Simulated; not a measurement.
Consider the interaction energy of a dimer with the counterpoise correction of CH₄BN, SMILES BN=C (unnamed code through its Python package).

`dimer_ch4bn.py`
```python
"""Interaction energy of two CH4BN molecules, with the counterpoise correction."""

import dft as az

BASIS = "def2-SVPD"
XC = "r2scan"

FIRST = [
    ("B", (-0.9732, 0.2404, -0.6315)),
    ("N", (-0.1429, -0.7277, 0.0515)),
    ("C", (0.9177, -0.3879, 0.6313)),
    ("H", (-1.9401, -0.0603, -1.1783)),
    ("H", (-0.7289, 1.4244, -0.6805)),
    ("H", (1.5509, -1.1346, 1.1296)),
    ("H", (1.3168, 0.6457, 0.6777)),
]
SECOND = [
    ("B", (4.8052, -1.5635, -2.822)),
    ("N", (5.0022, -1.8653, -1.4209)),
    ("C", (4.2219, -1.4269, -0.5404)),
    ("H", (5.5209, -1.9477, -3.6372)),
    ("H", (3.8874, -0.8995, -3.2471)),
    ("H", (4.3926, -1.6457, 0.5225)),
    ("H", (3.3375, -0.7861, -0.733)),
]

def energy(atoms, ghosts=()):
    molecule = az.Crystal.molecule()
    for symbol, xyz in atoms:
        molecule = molecule.atom(symbol, xyz)
    calc = molecule.calculation().basis(gaussian=BASIS).functional(XC)
    deck = calc.input()
    if ghosts:
        deck = deck.set(az.key.basis.gaussian.ghost_atoms, [{"symbol": s, "position_ang": list(xyz)} for s, xyz in ghosts])
    return az.Session.from_dict(deck).plan().execute().report["free_energy_ev"]


def main() -> None:
    # monomers in their own basis and in the basis of the dimer
    both = energy(FIRST + SECOND)
    alone = energy(FIRST) + energy(SECOND)
    ghosted = energy(FIRST, SECOND) + energy(SECOND, FIRST)
    print(f"dimer {both:.6f} eV")
    print(f"interaction, uncorrected   {96.485332 * (both - alone):8.3f} kJ/mol")
    print(f"interaction, counterpoise  {96.485332 * (both - ghosted):8.3f} kJ/mol")
    print(f"basis-set superposition    {96.485332 * (alone - ghosted):8.3f} kJ/mol")


if __name__ == "__main__":
    main()
```

How large is the interaction at this pose, and how much of it is basis-set superposition?

Uncorrected it is -0.316 kJ/mol, with the counterpoise correction 0.973 kJ/mol; the difference, 1.29 kJ/mol, is the superposition error. The sign changes with the correction, so this basis doesn't settle it.

The output:

```console
$ python dimer_ch4bn.py
dimer -6525.353928 eV
interaction, uncorrected     -0.316 kJ/mol
interaction, counterpoise     0.973 kJ/mol
basis-set superposition       1.289 kJ/mol
```

What to keep in mind:
- Total energies depend on the basis set; only differences at equal settings carry meaning.
- The dimer is a generated trial pose of unrelaxed monomers, not a minimum, so the figure is no binding energy, and the basis set is small.
- This level lacks the dispersion part of the attraction (electrostatics and induction are there), which can decide the sign where the interaction is weak.
- Run time: 23 s on 1 thread of Intel(R) Xeon(R) Processor @ 2.30GHz (shared host), peak memory 0.34 GiB.
